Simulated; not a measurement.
# Cl3HOSn: molecular dynamics, part 2 of 2

Aim: follow the molecule's vibrations and see whether its bonds hold. The start is relaxed first. Runs: 100 steps of 0.25 fs at constant energy, with velocities drawn for 200 K; 100 steps of 0.5 fs under a Nosé-Hoover thermostat at 3000 K; 100 steps of 0.5 fs under a Langevin thermostat at 300 K. SMILES of the start: [OH][Sn]([Cl])([Cl])[Cl].

RKS BHLYP/def2-SVP. The steps go on from the part before.

## Step 10: Snapshots as a file

Extended XYZ, with forces in eV/Å:

```xyz
6
time_fs=6.0 T=2633 dE=0.1935
Sn    0.039    0.070    0.013   -1.611   -0.488    1.270
Cl   -0.047   -0.070    2.377    0.170    0.321   -0.586
Cl    2.126   -0.074   -0.808    1.123    0.115   -0.398
Cl   -1.128    1.916   -0.821    0.301   -0.374    0.187
O    -0.869   -1.560   -0.490   -0.623   -1.252    0.008
H    -1.124   -2.357    0.033    0.639    1.678   -0.481
6
time_fs=12.5 T=1824 dE=0.6229
Sn    0.064    0.083    0.026   -3.462   -0.297    1.323
Cl   -0.041   -0.121    2.374    0.217    0.455   -0.400
Cl    2.084   -0.082   -0.799    2.433    0.035   -0.928
Cl   -1.160    1.929   -0.885    0.713   -0.921    0.539
O    -0.909   -1.526   -0.444   -0.904   -2.901    0.380
H    -1.095   -2.470   -0.054    1.003    3.628   -0.914
6
time_fs=19.0 T=1854 dE=0.6250
Sn    0.077    0.094    0.044   -4.415   -0.429    0.808
Cl   -0.032   -0.168    2.366    0.236    0.529   -0.146
Cl    2.069   -0.091   -0.799    2.885   -0.019   -1.124
Cl   -1.184    1.932   -0.944    0.974   -1.229    0.815
O    -0.966   -1.507   -0.404   -0.174    2.830   -1.189
H    -0.957   -2.401   -0.177    0.494   -1.682    0.836
6
time_fs=25.0 T=1249 dE=0.9726
Sn    0.076    0.103    0.063   -3.481    0.287    0.107
Cl   -0.021   -0.206    2.358    0.260    0.540    0.235
Cl    2.084   -0.099   -0.810    2.260    0.021   -0.836
Cl   -1.197    1.923   -0.990    1.075   -1.228    0.973
O    -1.018   -1.435   -0.396    0.476   -4.847    0.328
H    -0.810   -2.499   -0.181   -0.591    5.227   -0.808
6
time_fs=31.0 T=1724 dE=0.7872
Sn    0.065    0.114    0.082   -2.638    0.237   -1.061
Cl   -0.007   -0.240    2.351    0.263    0.503    0.509
Cl    2.121   -0.106   -0.830    0.943    0.082   -0.264
Cl   -1.200    1.901   -1.028    1.082   -1.127    1.063
O    -1.067   -1.430   -0.386   -3.421    7.848   -1.653
H    -0.679   -2.175   -0.245    3.770   -7.543    1.405
6
time_fs=37.5 T=1409 dE=1.0283
Sn    0.044    0.126    0.101   -1.165    0.798   -1.738
Cl    0.012   -0.273    2.349    0.297    0.458    0.740
Cl    2.173   -0.114   -0.856   -0.379    0.152    0.328
Cl   -1.190    1.864   -1.059    0.950   -0.707    0.998
O    -1.145   -1.355   -0.394    4.298   -3.821    0.468
H    -0.374   -2.163   -0.254   -4.001    3.119   -0.796
6
time_fs=44.0 T=1812 dE=0.9030
Sn    0.018    0.142    0.115    0.112    0.998   -1.756
Cl    0.035   -0.302    2.356    0.279    0.467    0.669
Cl    2.223   -0.120   -0.878   -1.326    0.223    0.738
Cl   -1.169    1.817   -1.080    0.672   -0.210    0.808
O    -1.142   -1.341   -0.396   -2.824    3.260   -0.402
H    -0.459   -1.903   -0.342    3.086   -4.738   -0.056
6
time_fs=50.0 T=1916 dE=0.9493
Sn   -0.007    0.160    0.122    1.401    0.256   -1.180
Cl    0.060   -0.325    2.370    0.247    0.545    0.427
Cl    2.259   -0.124   -0.893   -1.781    0.289    0.933
Cl   -1.142    1.769   -1.092    0.228    0.522    0.405
O    -1.163   -1.292   -0.401    3.227   -3.283   -0.575
H    -0.386   -2.005   -0.466   -3.323    1.671   -0.009
```

Reading of run 2. Against a set 3000 K the second half averages 1855 K with a spread of 376 K; 133 meV/atom has gone into potential energy, and a thermostat that acts over some 50 fs has not made it up in 50 fs. The conserved energy strays from its start by at most 1.53 meV/atom, 1.0 % of the mean kinetic energy, so a step of 0.5 fs is short enough over this time. The bonds all hold.

## Step 11: Run 3

100 steps of 0.5 fs under a Langevin thermostat at 300 K, starting from the last frame of an earlier run, with new velocities.

The input, input.yaml:

```yaml
crystal:
  periodic: [false, false, false]
  atoms:
    - { symbol: Sn, position_ang: [-0.007382, 0.160447, 0.122182] }
    - { symbol: Cl, position_ang: [0.060075, -0.324605, 2.36959] }
    - { symbol: Cl, position_ang: [2.258687, -0.124385, -0.892647] }
    - { symbol: Cl, position_ang: [-1.142294, 1.76935, -1.091916] }
    - { symbol: O, position_ang: [-1.162793, -1.29227, -0.401389] }
    - { symbol: H, position_ang: [-0.385727, -2.00451, -0.466059] }
basis:
  gaussian: { orbitals: def2-SVP }
hamiltonian:
  xc: { name: BHLYP }
md:
  timestep: 0.5
  n_steps: 100
  ensemble: nvt_langevin
  temperature: 300.0
  initial_velocities: maxwell_boltzmann
  seed: 213176
  friction: 0.001
```

On the command line:

```sh
> dft run input.yaml --threads 2 --pin off --max-ram 3072MiB --backend cpu --events-out ev --progress --plain --runs-dir out
```

What it wrote, shortened:

```text
Warning: RAYON_NUM_THREADS=2 ignored (pool sized by the plan → 2); use --threads N
[...]
Functional definition: BHLYP
[...]
1070 factors; integrals over basis functions are off by at most 3.0e-4 eV
[...]
mean field -45449.10303931 eV, -1670.2237301863 hartree, gradient 3.2e-5 eV, S^2 0.000000; 0 other end points of the search recorded, 0 dependent functions left out
[...]
reference -45449.10320610 eV, -1670.2237363156 hartree; 41, 41 occupied and 58, 58 virtual orbitals, 1070 factors
md step     0: t =     0.00 fs  T =   250.0 K  F+E_penalty+E_count = -45449.10303931 eV  E_kin = 0.193890 eV  (26 SCF iters)
[...]
md step    12: t =     6.00 fs  T =   653.4 K  F+E_penalty+E_count = -45449.41949366 eV  E_kin = 0.506737 eV  (29 SCF iters)
[...]
md step    24: t =    12.00 fs  T =   659.1 K  F+E_penalty+E_count = -45449.43371728 eV  E_kin = 0.511148 eV  (29 SCF iters)
[...]
md step    36: t =    18.00 fs  T =   539.6 K  F+E_penalty+E_count = -45449.32824356 eV  E_kin = 0.418484 eV  (34 SCF iters)
[...]
md step    48: t =    24.00 fs  T =   786.2 K  F+E_penalty+E_count = -45449.54501136 eV  E_kin = 0.609783 eV  (34 SCF iters)
md step    49: t =    24.50 fs  T =   707.3 K  F+E_penalty+E_count = -45449.48889458 eV  E_kin = 0.548589 eV  (34 SCF iters)
```

## Step 12: The output, continued: dynamics from the last frame of an earlier run

The log, continued, shortened:

```text
md step    50: t =    25.00 fs  T =   651.3 K  F+E_penalty+E_count = -45449.44448963 eV  E_kin = 0.505099 eV  (34 SCF iters)
[...]
md step    62: t =    31.00 fs  T =  1014.3 K  F+E_penalty+E_count = -45449.71594891 eV  E_kin = 0.786642 eV  (33 SCF iters)
[...]
md step    74: t =    37.00 fs  T =   726.1 K  F+E_penalty+E_count = -45449.52921605 eV  E_kin = 0.563123 eV  (33 SCF iters)
[...]
md step    86: t =    43.00 fs  T =   575.6 K  F+E_penalty+E_count = -45449.40237934 eV  E_kin = 0.446385 eV  (34 SCF iters)
[...]
md step    98: t =    49.00 fs  T =  1144.5 K  F+E_penalty+E_count = -45449.84794610 eV  E_kin = 0.887596 eV  (29 SCF iters)
[...]
md step    99: t =    49.50 fs  T =  1109.8 K  F+E_penalty+E_count = -45449.81582490 eV  E_kin = 0.860686 eV  (29 SCF iters)
[...]
md step   100: t =    50.00 fs  T =  1045.4 K  F+E_penalty+E_count = -45449.76026134 eV  E_kin = 0.810791 eV  (27 SCF iters)
Total energy: -45449.76042735 eV, -1670.2478887510 hartree
Atom 0 at     0.031529     0.070642     0.038149 Å, force    -2.072713     0.562440     1.197409 eV/Å
Atom 1 at     0.099219    -0.117999     2.374357 Å, force     0.079608     0.354120    -0.495180 eV/Å
Atom 2 at     2.033613    -0.092156    -0.876675 Å, force     2.055594     0.062491    -0.843778 eV/Å
Atom 3 at    -1.220362     1.843669    -0.872816 Å, force     0.388796    -0.207310     0.321756 eV/Å
Atom 4 at    -0.941602    -1.521628    -0.361839 Å, force    -2.061121    -1.274475    -2.623376 eV/Å
Atom 5 at    -1.476243    -1.625622    -1.224219 Å, force     1.609836     0.502734     2.443168 eV/Å
Dipole moment:    -0.027804     0.035060    -0.337280 e Å
```

Run time: 5 min. Hardware: 2 threads of Arm Neoverse V2, shared host; peak memory 0.24 GiB.

## Step 13: What the atoms did

One step in 6; energies are changes from step 0:

```
time (fs)  T (K)  potential energy change (meV/atom)
      0.0    250                                 0.0
      3.0    570                               -41.1
      6.0    653                               -52.7
      9.0    431                               -22.4
     12.0    659                               -55.1
     15.0    727                               -61.9
     18.0    540                               -37.5
     21.0    600                               -46.0
     24.0    786                               -73.7
     27.0    854                               -80.5
     30.0    882                               -85.6
     33.0    800                               -75.8
     36.0    766                               -75.8
     39.0    520                               -42.6
     42.0    559                               -48.1
     45.0    923                               -96.4
     48.0   1060                              -114.0
     50.0   1045                              -109.5
```

time (fs), T (K) and a bar:
```
      0.0        250 
      2.0        456 ########
      4.5        448 #######
      6.5        680 ################
      8.5        441 #######
     11.0        690 ################
     13.0        507 ##########
     15.0        727 ##################
     17.5        475 ########
     19.5        788 ####################
     21.5        589 #############
     24.0        786 ####################
     26.0        664 ###############
     28.5        993 ############################
     30.5        942 ##########################
     32.5        902 ########################
     35.0        678 ################
     37.0        726 ##################
     39.0        520 ##########
     41.5        614 #############
     43.5        640 ##############
     45.5        951 ##########################
     48.0       1060 ##############################
     50.0       1045 #############################
```

## Step 14: Snapshots as a file

Extended XYZ, with forces in eV/Å:

```xyz
6
time_fs=6.0 T=653 dE=-0.3165
Sn   -0.003    0.163    0.118    2.113    0.210   -1.094
Cl    0.055   -0.322    2.350    0.256    0.554    0.744
Cl    2.244   -0.134   -0.902   -1.648    0.342    0.883
Cl   -1.154    1.757   -1.068    0.096    0.673    0.278
O    -1.119   -1.281   -0.368   -1.337   -0.337   -0.393
H    -0.630   -2.036   -0.612    0.520   -1.442   -0.418
6
time_fs=12.5 T=570 dE=-0.2581
Sn    0.008    0.166    0.110    1.760   -0.812   -1.254
Cl    0.055   -0.310    2.336    0.216    0.556    0.822
Cl    2.210   -0.141   -0.904   -1.290    0.389    0.741
Cl   -1.167    1.750   -1.040   -0.020    0.777    0.159
O    -1.085   -1.308   -0.353   -1.754    2.699    1.367
H    -0.924   -2.096   -0.739    1.088   -3.609   -1.833
6
time_fs=19.0 T=735 dE=-0.3697
Sn    0.024    0.164    0.098    0.506   -1.855   -1.263
Cl    0.058   -0.291    2.334    0.170    0.545    0.623
Cl    2.162   -0.140   -0.896   -0.624    0.354    0.448
Cl   -1.178    1.752   -1.013   -0.054    0.813    0.101
O    -1.071   -1.359   -0.348   -0.625   -1.631   -0.817
H    -1.138   -2.158   -0.925    0.627    1.775    0.908
6
time_fs=25.0 T=651 dE=-0.3415
Sn    0.040    0.157    0.083   -0.911   -2.196   -0.820
Cl    0.062   -0.269    2.338    0.137    0.531    0.326
Cl    2.112   -0.133   -0.882    0.315    0.242    0.005
Cl   -1.188    1.761   -0.988   -0.023    0.769    0.091
O    -1.067   -1.416   -0.339   -0.369   -2.070   -2.286
H    -1.191   -2.059   -1.149    0.851    2.724    2.683
6
time_fs=31.0 T=1014 dE=-0.6129
Sn    0.052    0.144    0.068   -2.417   -1.955    0.353
Cl    0.069   -0.242    2.345    0.148    0.541    0.101
Cl    2.061   -0.124   -0.868    1.530    0.071   -0.608
Cl   -1.198    1.776   -0.962    0.072    0.569    0.111
O    -1.059   -1.474   -0.328    0.746    1.148    1.621
H    -1.090   -1.713   -1.226   -0.079   -0.375   -1.577
6
time_fs=37.5 T=624 dE=-0.3489
Sn    0.056    0.123    0.051   -3.294   -1.148    1.918
Cl    0.078   -0.205    2.357    0.173    0.564   -0.116
Cl    2.023   -0.114   -0.857    2.647   -0.060   -1.181
Cl   -1.207    1.799   -0.932    0.202    0.239    0.160
O    -1.034   -1.514   -0.321    0.911    1.006    2.523
H    -1.020   -1.408   -1.226   -0.640   -0.601   -3.303
6
time_fs=44.0 T=736 dE=-0.4267
Sn    0.048    0.096    0.041   -3.043   -0.304    2.087
Cl    0.088   -0.162    2.367    0.136    0.488   -0.317
Cl    2.015   -0.102   -0.861    2.862   -0.025   -1.265
Cl   -1.215    1.822   -0.901    0.305   -0.023    0.231
O    -0.989   -1.526   -0.327   -0.321    1.019   -3.406
H    -1.172   -1.355   -1.323    0.062   -1.156    2.670
6
time_fs=50.0 T=1045 dE=-0.6572
Sn    0.032    0.071    0.038   -2.073    0.562    1.197
Cl    0.099   -0.118    2.374    0.080    0.354   -0.495
Cl    2.034   -0.092   -0.877    2.056    0.062   -0.844
Cl   -1.220    1.844   -0.873    0.389   -0.207    0.322
O    -0.942   -1.522   -0.362   -2.061   -1.274   -2.623
H    -1.476   -1.626   -1.224    1.610    0.503    2.443
```

Reading of run 3. The bonding pattern survives the run.

## Step 15: Results

What follows sums up all 2 parts.

```
                                     quantity                                     value
                      relaxation of the start                   4 moves, 0.274 eV lower
                                run 1: length                      100 steps of 0.25 fs
      run 1: temperature, first and last step                              200 and 98 K
              run 1: temperature, second half              mean 114 K, from 98 to 142 K
         run 1: potential energy, second half    +7 meV/atom from this run's first step
    run 1: largest change of the total energy                             0.00 meV/atom
                run 1: bonds formed or broken                                         0
                                run 2: length                       100 steps of 0.5 fs
      run 2: temperature, first and last step                           3000 and 1916 K
              run 2: temperature, second half          mean 1855 K, from 1118 to 2486 K
         run 2: potential energy, second half  +133 meV/atom from this run's first step
run 2: largest change of the conserved energy                             1.53 meV/atom
                run 2: bonds formed or broken                                         0
                                run 3: length                       100 steps of 0.5 fs
      run 3: temperature, first and last step                            250 and 1045 K
              run 3: temperature, second half            mean 805 K, from 479 to 1144 K
         run 3: potential energy, second half   -78 meV/atom from this run's first step
                run 3: bonds formed or broken                                         0
```

**Reading.** Mean temperatures of the second halves: 114 K, 1855 K, 805 K. No bond formed or broke in any run. A run of 50 fs with 6 atoms shows the motion but fixes no equilibrium value. The nuclei move classically, without zero-point motion, which matters most for hydrogen.
